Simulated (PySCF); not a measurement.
# C4H5F3OS (SMILES CCSC(=O)C(F)(F)F) at 6 levels

Aim: a comparison of 6 runs (B2PLYP/def2-SVP, BHLYP/def2-SVP, M06-2X/def2-SVP, wB97M-V/def2-SVP, wB97X/def2-SVP, SCS-MP2/def2-SVP) of C4H5F3OS. Input form: a Python script.

The results are computed with PySCF 2.14.0.

2 further runs of the same task are left out: 2 set aside as unsound or not needed.

## 1. The system as given

C4H5F3OS has 14 atoms, charge 0, and is taken as a singlet. As SMILES, `CCSC(=O)C(F)(F)F`. Geometry: relaxed at PBE0-D4/def2-TZVP. This is one conformer, not always the lowest.

Bond lengths: C1–C2 1.515 Å, C2–S3 1.807 Å, S3–C4 1.746 Å, C4–O5 1.198 Å, C4–C6 1.548 Å, C6–F7 1.333 Å, C6–F8 1.330 Å, C6–F9 1.328 Å, C1–H10 1.091 Å, C1–H11 1.093 Å, C1–H12 1.090 Å, C2–H13 1.092 Å, C2–H14 1.091 Å. Some angles: C1–C2–S3 113.3°, C2–S3–C4 98.6°, S3–C4–O5 126.5°, S3–C4–C6 114.2°, O5–C4–C6 119.3°, C4–C6–F7 112.3°, C4–C6–F8 109.6°, C4–C6–F9 109.9°, F7–C6–F8 108.2°, F7–C6–F9 108.3°.

## 2. The energy at B2PLYP/def2-SVP (run 1)

Input file job.py:

```python
# CCSC(=O)C(F)(F)F
from pyscf import gto, dft, mp

system = gto.M(
    atom='''
C    1.318770  -0.002180  -1.784820
C    0.522610   1.091580  -1.103360
S    0.449370   0.909700   0.692470
C   -0.836080  -0.268920   0.782450
O   -1.448120  -0.728680  -0.139570
C   -1.174400  -0.730420   2.220400
F   -0.464640  -0.077820   3.140960
F   -0.918260  -2.029890   2.343210
F   -2.463520  -0.529060   2.467820
H    2.343950  -0.037510  -1.412520
H    1.352670   0.182270  -2.861580
H    0.856050  -0.976170  -1.624300
H    0.969050   2.075610  -1.259790
H   -0.507450   1.121500  -1.461370
''',
    basis='def2-svp',
    verbose=3,
    max_memory=1860,
)

calc0 = dft.RKS(system)
calc0.xc = '0.53*HF + 0.47*B88, 0.73*LYP'
calc0.grids.level = 5
calc0.conv_tol = 1e-10
calc0.kernel()
if not calc0.converged:
    calc0 = calc0.newton().run(calc0.mo_coeff, calc0.mo_occ)

pt = mp.MP2(calc0, frozen=13).run()
energy = calc0.e_tot + 0.27 * pt.e_corr
print('PT2 part  %.8f' % (0.27 * pt.e_corr))
print(f'total energy: {energy:.8f} hartree')
```

The run is started by

```console
OMP_NUM_THREADS=1 python job.py
```

The program printed:

```text
converged SCF energy = -926.801122835764
E(RMP2) = -928.51204549456  E_corr = -1.71092265879615
E(SCS-RMP2) = -928.456947566918  E_corr = -1.65582473115422
PT2 part  -0.46194912
total energy: -927.26307195 hartree
```

Wall time 90 s (1 thread of Intel Xeon at 2.70GHz, shared host); peak memory 1.1 GiB.

## 3. A single-point energy at BHLYP/def2-SVP (run 2)

Input file geometry.xyz:

```xyz
14
C4H5F3OS
C      1.318770    -0.002180    -1.784820
C      0.522610     1.091580    -1.103360
S      0.449370     0.909700     0.692470
C     -0.836080    -0.268920     0.782450
O     -1.448120    -0.728680    -0.139570
C     -1.174400    -0.730420     2.220400
F     -0.464640    -0.077820     3.140960
F     -0.918260    -2.029890     2.343210
F     -2.463520    -0.529060     2.467820
H      2.343950    -0.037510    -1.412520
H      1.352670     0.182270    -2.861580
H      0.856050    -0.976170    -1.624300
H      0.969050     2.075610    -1.259790
H     -0.507450     1.121500    -1.461370
```

Input file run.py:

```python
# CCSC(=O)C(F)(F)F
from pyscf import gto, dft

mol = gto.M(
    atom='geometry.xyz',
    basis='def2-svp',
    spin=0,
    max_memory=1860,
    verbose=4,
)

myscf = dft.RKS(mol, xc='bhandhlyp')
myscf.conv_tol = 1e-10
myscf.grids.level = 5
myscf.kernel()
if not myscf.converged:
    myscf = myscf.newton().run(myscf.mo_coeff, myscf.mo_occ)

e_tot = myscf.e_tot
print('E(%s) = %.9f' % ('BHLYP', e_tot))
```

The run is started by

```console
OMP_NUM_THREADS=1 python run.py
```

The program printed:

```text
PySCF version 2.14.0

[... 86 lines left out ...]
converged SCF energy = -927.60653571284
E(BHLYP) = -927.606535713
```

Run time: 71 s. Hardware: 1 thread of Intel Xeon at 2.70GHz, shared host; peak memory 1.1 GiB.

Runs 3 to 5 aren't shown in full; the table further down has their settings and results.

## 4. The energy at SCS-MP2/def2-SVP (run 6)

Input file job.py:

```python
from pyscf import gto, scf, mp

system = gto.M(
    atom='''
C    1.318770  -0.002180  -1.784820
C    0.522610   1.091580  -1.103360
S    0.449370   0.909700   0.692470
C   -0.836080  -0.268920   0.782450
O   -1.448120  -0.728680  -0.139570
C   -1.174400  -0.730420   2.220400
F   -0.464640  -0.077820   3.140960
F   -0.918260  -2.029890   2.343210
F   -2.463520  -0.529060   2.467820
H    2.343950  -0.037510  -1.412520
H    1.352670   0.182270  -2.861580
H    0.856050  -0.976170  -1.624300
H    0.969050   2.075610  -1.259790
H   -0.507450   1.121500  -1.461370
''',
    verbose=4,
    max_memory=1860,
    basis='def2-svp',
    spin=0,
)

mf = scf.RHF(system)
mf.conv_tol = 1e-10
mf.kernel()
if not mf.converged:
    mf = mf.newton().run(mf.mo_coeff, mf.mo_occ)

pt = mp.MP2(mf, frozen=13).run()
e_tot = mf.e_tot + 1.2 * pt.e_corr_os + pt.e_corr_ss / 3
print('Final energy', e_tot)
```

The run is started by

```console
OMP_NUM_THREADS=1 python job.py
```

The program printed:

```text
PySCF version 2.14.0

[... 74 lines left out ...]
converged SCF energy = -924.551619020347
[... 1 line left out ...]
******** <class 'pyscf.mp.mp2.RMP2'> ********
nocc = 27, nmo = 142
frozen orbitals 13
E(RMP2) = -925.956141019019  E_corr = -1.40452199867233
E(SCS-RMP2) = -925.913209625029  E_corr = -1.36159060468227
E_corr(same-spin) = -0.373656685066761
E_corr(oppo-spin) = -1.03086531360557
Final energy -925.9132096250289
```

Run time: 11 s. Hardware: 1 thread of Intel Xeon at 2.70GHz, shared host; peak memory 1 GiB.

## 5. Overview of the runs

```csv
run,level,frozen core orbitals,nlc grid,energy (Eh),dipole moment (D) of the reference,HOMO energy (eV),LUMO energy (eV),wall time
1,B2PLYP/def2-SVP,13,–,-927.263072,2.99,-8.93,0.12,90 s
2,BHLYP/def2-SVP,–,–,-927.606536,3.02,-9.01,-0.25,71 s
3,M06-2X/def2-SVP,–,–,-927.646166,2.97,-9.07,-0.40,2.1 min
4,wB97M-V/def2-SVP,–,1,-927.680279,2.78,-10.03,0.91,7 min
5,wB97X/def2-SVP,–,–,-927.739455,2.80,-10.22,0.87,2.2 min
6,SCS-MP2/def2-SVP,13,–,-925.913210,3.15,-10.79,2.66,11 s
```

## 6. What came out

```
                                           quantity          value
                                run 6: total energy  -925.91321 Eh
        run 6: dipole moment (Hartree–Fock density)         3.15 D
         run 6: HOMO energy (Hartree–Fock orbitals)      -10.79 eV
         run 6: LUMO energy (Hartree–Fock orbitals)        2.66 eV
       run 6: HOMO–LUMO gap (Hartree–Fock orbitals)       13.45 eV
run 6: correlation energy (13 core orbitals frozen)    -1361.6 mEh
```

**Reading.** Over runs 1, 2, 3, 4, 5 the dipole moment (its size) runs from 2.78 D (wB97M-V/def2-SVP) to 3.02 D (BHLYP/def2-SVP). Over runs 1, 2, 3, 4, 5 the HOMO–LUMO gap runs from 8.67 eV (M06-2X/def2-SVP) to 11.09 eV (wB97X/def2-SVP). Totals of different functionals can't be ranked against each other. All runs together took 14 min, the longest 7 min.
